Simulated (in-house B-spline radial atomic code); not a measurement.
# Bh¹⁰⁺: excited configurations

How much energy does it take to promote electrons of Bh¹⁰⁺ to other shells? Each configuration is solved by itself and compared with the reference.

Method: scalar-relativistic (spin-free one-electron X2C) revTPSS, spin-polarised, spherical fractional occupations, Fermi nucleus, basis-set limit. Code: in-house B-spline radial atomic code version 1.

### 1 The atom as given

* element: bohrium (Z = 107)
* charge: +10
* electrons: 97
* configuration: [Rn] 5f11
* Hamiltonian: scalar-relativistic (X2C)
* nucleus: Fermi, rms radius 5.973 fm

The outer shells:

[Rn] 5f11
```
[Rn] core
5f [↑↓][↑↓][↑↓][↑↓][↑ ][↑ ][↑ ]
```

Where spins are not typed, each open shell is filled with up spins first.

The run's settings:

```ini
Z = 107
electrons = 97.0
configuration = [Rn] 5f11
hamiltonian = x2c
method = revtpss,revtpss
spin_polarised = True
nucleus = fermi
rms_radius = 5.973322202599964
mass_number = 270
atomic_mass = 270.133366
speed_of_light = 137.035999084
```

The reference is known from an earlier run: -41531.326951 hartree in all. Up to eight levels, counted from the top:

```tsv
orbital	occupation	energy (eV)	<r> (bohr)
5d up	5	-368.76	0.6419
5d down	5	-366.17	0.6417
6s up	1	-248.86	1.003
6s down	1	-246.98	1.007
5f up	7	-195.29	0.7742
5f down	4	-192.76	0.7765
6p up	3	-188.26	1.182
6p down	3	-187.00	1.187
```

### 2 Configuration 1s2 2s2 2p6 3s2 3p6 3d10 4s2 4p6 4d10 4f14 5s2 5p6 5d5,4 5f7,4 6s2 6p6 6f1,0

In configurations, two counts after a shell (as in p1,2) give the electrons with spin up and with spin down.

Changes to the settings of step 1:

```diff
@@ -2,3 +2,3 @@
 electrons = 97.0
-configuration = [Rn] 5f11
+configuration = 1s2 2s2 2p6 3s2 3p6 3d10 4s2 4p6 4d10 4f14 5s2 5p6 5d5,4 5f7,4 6s2 6p6 6f1,0
 hamiltonian = x2c
```

The program writes no log. Results of the run, from its result record (rounded, main fields):

```text
status: converged
scf [iteration, energy, orbital gradient]:
  - [1, -41520.7976719, 0.167]
  - [2, -41520.8033681, 0.00268]
  - [3, -41520.8034258, 0.000847]
  - [4, -41520.8034267, 0.000342]
  - [5, -41520.8034269, 5.12e-05]
  - [6, -41520.8034269, 1.79e-05]
  - [7, -41520.8034269, 1.16e-05]
  - [8, -41520.8034269, 3.61e-06]
  - [9, -41520.8034269, 1.22e-06]
  - [10, -41520.8034269, 6.34e-07]
energy [hartree]: {"total": -41520.8034269, "kinetic": 56571.7166986, "nuclear": -111926.646742, "coulomb": 14475.1015702, "xc": -640.974953896}
orbitals [hartree, bohr; first row names the columns]:
  - ["name", "occ", "eps", "<r>"]
  - ["1s up", 1.0, -6215.563, 0.0096528]
  - ["1s down", 1.0, -6215.563, 0.0096528]
  - ["2s up", 1.0, -1241.7001, 0.043611]
  - ["2s down", 1.0, -1241.6886, 0.04361]
  - ["2p up", 3.0, -977.82243, 0.042977]
  - ["2p down", 3.0, -977.81097, 0.042976]
  - ["3s up", 1.0, -333.42716, 0.11562]
  - ["3s down", 1.0, -333.39571, 0.11562]
  - ["3p up", 3.0, -262.24783, 0.12295]
  - ["3p down", 3.0, -262.21198, 0.12294]
  - ["3d up", 5.0, -209.06183, 0.11446]
  - ["3d down", 5.0, -209.02645, 0.11445]
  - ["4s up", 1.0, -97.47719, 0.24861]
  - ["4s down", 1.0, -97.448519, 0.24864]
  - ["4p up", 3.0, -74.231777, 0.27333]
  - ["4p down", 3.0, -74.208296, 0.27332]
  - ["4d up", 5.0, -54.250982, 0.28449]
  - ["4d down", 5.0, -54.222364, 0.28444]
  - ["4f up", 7.0, -35.897625, 0.27201]
  - ["4f down", 7.0, -35.856689, 0.27193]
  - ["5s up", 1.0, -28.914065, 0.49597]
  - ["5s down", 1.0, -28.796664, 0.49538]
  - ["5p up", 3.0, -21.196702, 0.56208]
  - ["5p down", 3.0, -21.05782, 0.56165]
  - ["5d up", 5.0, -14.07509, 0.63793]
  - ["5d down", 4.0, -13.929988, 0.63821]
  - ["5f up", 7.0, -7.6360377, 0.76045]
  - ["5f down", 4.0, -7.5022547, 0.76354]
  - ["6s up", 1.0, -9.48449, 0.99221]
  - ["6s down", 1.0, -9.3963194, 0.99533]
  - ["6p up", 3.0, -7.1943654, 1.1653]
  - ["6p down", 3.0, -7.1252128, 1.1674]
  - ["6f up", 1.0, -3.2443091, 1.9014]
sum_r [bohr^k]: {"-1": 1127.413, "1": 40.63649, "2": 32.56237}
energy_minus_base [hartree]: 10.523524
```

Wall time 0.38 s (1 thread, shared host).

energy_minus_base is the energy less that of the reference run. Meta-GGA runs start from a PBE run whose iterations are not counted.

### 3 Configuration 1s2 2s2 2p6 3s2 3p6 3d10 4s2 4p6 4d10 4f14 5s2 5p6 5d10 5f4,7 6s2 6p3,2 7f1,0

Changes to the settings of step 2:

```diff
@@ -2,3 +2,3 @@
 electrons = 97.0
-configuration = 1s2 2s2 2p6 3s2 3p6 3d10 4s2 4p6 4d10 4f14 5s2 5p6 5d5,4 5f7,4 6s2 6p6 6f1,0
+configuration = 1s2 2s2 2p6 3s2 3p6 3d10 4s2 4p6 4d10 4f14 5s2 5p6 5d10 5f4,7 6s2 6p3,2 7f1,0
 hamiltonian = x2c
```

From the record:

```text
status: converged
scf [iteration, energy, orbital gradient]:
  - [1, -41526.2841194, 0.167]
  - [2, -41526.2899205, 0.00257]
  - [3, -41526.2899714, 0.000834]
  - [4, -41526.2899727, 0.000339]
  - [5, -41526.2899729, 5.13e-05]
  - [6, -41526.289973, 1.79e-05]
  - [7, -41526.289973, 1.15e-05]
  - [8, -41526.289973, 3.29e-06]
  - [9, -41526.289973, 1.21e-06]
  - [10, -41526.289973, 6.33e-07]
energy [hartree]: {"total": -41526.289973, "kinetic": 56575.5034162, "nuclear": -111948.988212, "coulomb": 14488.6465364, "xc": -641.4517134}
orbitals [hartree, bohr; first row names the columns]:
  - ["name", "occ", "eps", "<r>"]
  - ["1s up", 1.0, -6215.3427, 0.0096528]
  - ["1s down", 1.0, -6215.3391, 0.0096528]
  - ["2s up", 1.0, -1241.4484, 0.043611]
  - ["2s down", 1.0, -1241.4473, 0.043611]
  - ["2p up", 3.0, -977.57128, 0.042977]
  - ["2p down", 3.0, -977.56938, 0.042977]
  - ["3s up", 1.0, -333.19135, 0.11562]
  - ["3s down", 1.0, -333.21272, 0.11563]
  - ["3p up", 3.0, -262.0102, 0.12294]
  - ["3p down", 3.0, -262.03489, 0.12295]
  - ["3d up", 5.0, -208.82114, 0.11446]
  - ["3d down", 5.0, -208.84163, 0.11447]
  - ["4s up", 1.0, -97.270212, 0.24866]
  - ["4s down", 1.0, -97.283387, 0.24864]
  - ["4p up", 3.0, -74.032422, 0.27337]
  - ["4p down", 3.0, -74.042445, 0.27337]
  - ["4d up", 5.0, -54.04887, 0.28452]
  - ["4d down", 5.0, -54.06122, 0.28455]
  - ["4f up", 7.0, -35.685135, 0.27207]
  - ["4f down", 7.0, -35.707872, 0.27209]
  - ["5s up", 1.0, -28.693204, 0.49617]
  - ["5s down", 1.0, -28.756161, 0.49664]
  - ["5p up", 3.0, -20.98311, 0.5631]
  - ["5p down", 3.0, -21.063711, 0.56353]
  - ["5d up", 5.0, -13.886154, 0.64125]
  - ["5d down", 5.0, -13.974085, 0.64101]
  - ["5f up", 4.0, -7.5032486, 0.77286]
  - ["5f down", 7.0, -7.5792854, 0.76875]
  - ["6s up", 1.0, -9.474055, 1.0019]
  - ["6s down", 1.0, -9.5041352, 0.99654]
  - ["6p up", 3.0, -7.2374756, 1.1744]
  - ["6p down", 2.0, -7.2341464, 1.1694]
  - ["7f up", 1.0, -2.111167, 3.276]
sum_r [bohr^k]: {"-1": 1127.62, "1": 41.66298, "2": 39.80628}
energy_minus_base [hartree]: 5.03697795
```

Wall time 0.38 s (1 thread, shared host).

### 4 1s2 2s2 2p6 3s2 3p6 3d10 4s2 4p6 4d10 4f14 5s2 5p6 5d10 5f6,5 6s2 6p6

Changes to the settings of step 3:

```diff
@@ -2,3 +2,3 @@
 electrons = 97.0
-configuration = 1s2 2s2 2p6 3s2 3p6 3d10 4s2 4p6 4d10 4f14 5s2 5p6 5d10 5f4,7 6s2 6p3,2 7f1,0
+configuration = 1s2 2s2 2p6 3s2 3p6 3d10 4s2 4p6 4d10 4f14 5s2 5p6 5d10 5f6,5 6s2 6p6
 hamiltonian = x2c
```

From the record:

```text
status: converged
scf [iteration, energy, orbital gradient]:
  - [1, -41531.2590415, 0.167]
  - [2, -41531.2648593, 0.00256]
  - [3, -41531.2649139, 0.000817]
  - [4, -41531.2649148, 0.000334]
  - [5, -41531.264915, 5.05e-05]
  - [6, -41531.264915, 1.79e-05]
  - [7, -41531.264915, 1.14e-05]
  - [8, -41531.264915, 2.66e-06]
  - [9, -41531.264915, 1.12e-06]
  - [10, -41531.264915, 6.31e-07]
energy [hartree]: {"total": -41531.264915, "kinetic": 56581.4917407, "nuclear": -112001.215553, "coulomb": 14530.5266553, "xc": -642.067758374}
orbitals [hartree, bohr; first row names the columns]:
  - ["name", "occ", "eps", "<r>"]
  - ["1s up", 1.0, -6214.8552, 0.0096528]
  - ["1s down", 1.0, -6214.8552, 0.0096528]
  - ["2s up", 1.0, -1240.9845, 0.043611]
  - ["2s down", 1.0, -1240.9843, 0.043611]
  - ["2p up", 3.0, -977.10656, 0.042978]
  - ["2p down", 3.0, -977.10621, 0.042977]
  - ["3s up", 1.0, -332.7603, 0.11562]
  - ["3s down", 1.0, -332.75235, 0.11562]
  - ["3p up", 3.0, -261.58173, 0.12295]
  - ["3p down", 3.0, -261.57261, 0.12295]
  - ["3d up", 5.0, -208.38985, 0.11447]
  - ["3d down", 5.0, -208.38219, 0.11446]
  - ["4s up", 1.0, -96.838479, 0.24865]
  - ["4s down", 1.0, -96.833125, 0.24866]
  - ["4p up", 3.0, -73.599187, 0.27338]
  - ["4p down", 3.0, -73.594893, 0.27338]
  - ["4d up", 5.0, -53.617971, 0.28456]
  - ["4d down", 5.0, -53.612738, 0.28455]
  - ["4f up", 7.0, -35.262088, 0.27211]
  - ["4f down", 7.0, -35.253294, 0.2721]
  - ["5s up", 1.0, -28.305556, 0.49654]
  - ["5s down", 1.0, -28.282279, 0.4964]
  - ["5p up", 3.0, -20.609138, 0.56355]
  - ["5p down", 3.0, -20.580535, 0.5634]
  - ["5d up", 5.0, -13.52211, 0.64184]
  - ["5d down", 5.0, -13.490418, 0.64178]
  - ["5f up", 6.0, -7.1480026, 0.7749]
  - ["5f down", 5.0, -7.1170198, 0.77565]
  - ["6s up", 1.0, -9.1239466, 1.0045]
  - ["6s down", 1.0, -9.1010354, 1.0057]
  - ["6p up", 3.0, -6.9040574, 1.1833]
  - ["6p down", 3.0, -6.8886019, 1.1849]
sum_r [bohr^k]: {"-1": 1128.107, "1": 39.70502, "2": 29.66676}
energy_minus_base [hartree]: 0.0620359404
```

It took 0.36 s on 1 thread, shared host.

### 5 Configuration 1s2 2s2 2p6 3s2 3p6 3d10 4s2 4p6 4d10 4f14 5s2 5p6 5d10 5f5,6 6s2 6p6

Changes to the settings of step 4:

```diff
@@ -2,3 +2,3 @@
 electrons = 97.0
-configuration = 1s2 2s2 2p6 3s2 3p6 3d10 4s2 4p6 4d10 4f14 5s2 5p6 5d10 5f6,5 6s2 6p6
+configuration = 1s2 2s2 2p6 3s2 3p6 3d10 4s2 4p6 4d10 4f14 5s2 5p6 5d10 5f5,6 6s2 6p6
 hamiltonian = x2c
```

From the record:

```text
status: converged
scf [iteration, energy, orbital gradient]:
  - [1, -41531.2590415, 0.167]
  - [2, -41531.2648593, 0.00256]
  - [3, -41531.2649139, 0.000817]
  - [4, -41531.2649148, 0.000334]
  - [5, -41531.264915, 5.05e-05]
  - [6, -41531.264915, 1.79e-05]
  - [7, -41531.264915, 1.14e-05]
  - [8, -41531.264915, 2.66e-06]
  - [9, -41531.264915, 1.12e-06]
  - [10, -41531.264915, 6.31e-07]
energy [hartree]: {"total": -41531.264915, "kinetic": 56581.4917407, "nuclear": -112001.215553, "coulomb": 14530.5266553, "xc": -642.067758374}
orbitals [hartree, bohr; first row names the columns]:
  - ["name", "occ", "eps", "<r>"]
  - ["1s up", 1.0, -6214.8552, 0.0096528]
  - ["1s down", 1.0, -6214.8552, 0.0096528]
  - ["2s up", 1.0, -1240.9843, 0.043611]
  - ["2s down", 1.0, -1240.9845, 0.043611]
  - ["2p up", 3.0, -977.10621, 0.042977]
  - ["2p down", 3.0, -977.10656, 0.042978]
  - ["3s up", 1.0, -332.75235, 0.11562]
  - ["3s down", 1.0, -332.7603, 0.11562]
  - ["3p up", 3.0, -261.57261, 0.12295]
  - ["3p down", 3.0, -261.58173, 0.12295]
  - ["3d up", 5.0, -208.38219, 0.11446]
  - ["3d down", 5.0, -208.38985, 0.11447]
  - ["4s up", 1.0, -96.833125, 0.24866]
  - ["4s down", 1.0, -96.838479, 0.24865]
  - ["4p up", 3.0, -73.594893, 0.27338]
  - ["4p down", 3.0, -73.599187, 0.27338]
  - ["4d up", 5.0, -53.612738, 0.28455]
  - ["4d down", 5.0, -53.617971, 0.28456]
  - ["4f up", 7.0, -35.253294, 0.2721]
  - ["4f down", 7.0, -35.262088, 0.27211]
  - ["5s up", 1.0, -28.282279, 0.4964]
  - ["5s down", 1.0, -28.305556, 0.49654]
  - ["5p up", 3.0, -20.580535, 0.5634]
  - ["5p down", 3.0, -20.609138, 0.56355]
  - ["5d up", 5.0, -13.490418, 0.64178]
  - ["5d down", 5.0, -13.52211, 0.64184]
  - ["5f up", 5.0, -7.1170198, 0.77565]
  - ["5f down", 6.0, -7.1480026, 0.7749]
  - ["6s up", 1.0, -9.1010354, 1.0057]
  - ["6s down", 1.0, -9.1239466, 1.0045]
  - ["6p up", 3.0, -6.8886019, 1.1849]
  - ["6p down", 3.0, -6.9040574, 1.1833]
sum_r [bohr^k]: {"-1": 1128.107, "1": 39.70502, "2": 29.66676}
energy_minus_base [hartree]: 0.0620359404
```

It took 0.37 s on 1 thread, shared host.

### 6 The excitation energies

| net move | configuration | 2|M_S|+1 | energy above the reference (eV) | largest <r> (bohr) |
| --- | --- | --- | --- | --- |
| same shells, spins typed | 1s2 2s2 2p6 3s2 3p6 3d10 4s2 4p6 4d10 4f14 5s2 5p6 5d10 5f6,5 6s2 6p6 | 2 | 1.688 | 1.18 |
| same shells, spins typed | 1s2 2s2 2p6 3s2 3p6 3d10 4s2 4p6 4d10 4f14 5s2 5p6 5d10 5f5,6 6s2 6p6 | 2 | 1.688 | 1.18 |
| 6p → 7f, spins typed | 1s2 2s2 2p6 3s2 3p6 3d10 4s2 4p6 4d10 4f14 5s2 5p6 5d10 5f4,7 6s2 6p3,2 7f1,0 | 2 | 137.06 | 3.28 |
| 5d → 6f, spins typed | 1s2 2s2 2p6 3s2 3p6 3d10 4s2 4p6 4d10 4f14 5s2 5p6 5d5,4 5f7,4 6s2 6p6 6f1,0 | 6 | 286.36 | 1.90 |

The lowest of them is same shells, spins typed at 1.688 eV and the highest 5d → 6f, spins typed at 286.36 eV. The reference has 2|M_S|+1 = 4; 4 of the configurations differ from it in spin. These are spherical averages at the typed spins, not spectroscopic levels.
